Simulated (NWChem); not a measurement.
Excited singlets of trans-dichloroethylene (C2H2Cl2) by symmetry

SMILES: Cl/C=C/Cl
```xyz
6

Cl    -2.1351    -0.3540     0.0000
C     -0.5566     0.3678     0.0000
C      0.5566    -0.3678     0.0000
Cl     2.1351     0.3540     0.0000
H     -0.5510     1.4596     0.0000
H      0.5510    -1.4596     0.0000
```
Charge 0, spin multiplicity 1.

Program: NWChem. Structure: optimised with B3LYP/def2-SVP, a minimum by its harmonic frequencies.

Basis set: def2-SVP. Symmetry labels belong to the abelian group C2h used in the runs, with the axes of the coordinates shown. Entries are the lowest vertical excitation energy of each symmetry in eV (for CIS and TDDFT among the lowest few roots); a state of one symmetry need not have the same character in every method. Symmetries that some method's roots don't reach, or where a double excitation leads the EOM-CCSD root, are left out.

The correlated methods keep 12 core orbitals frozen. B3LYP has NWChem's definition, with VWN1-RPA local correlation. Coupled-cluster values serve here as a point of comparison, not as the truth.

```csv
method,bg,bu,au
CIS,7.25,7.62,8.69
TD-PBE,5.83,6.01,6.36
TD-B3LYP,6.14,6.35,6.99
TDA-CAM-B3LYP,(withheld),(withheld),(withheld)
EOM-CCSD,6.87,7.31,8.10
```

Q: Complete the blanks.

A: 
- TDA-CAM-B3LYP, bg: 6.47
- TDA-CAM-B3LYP, bu: 6.98
- TDA-CAM-B3LYP, au: 7.55
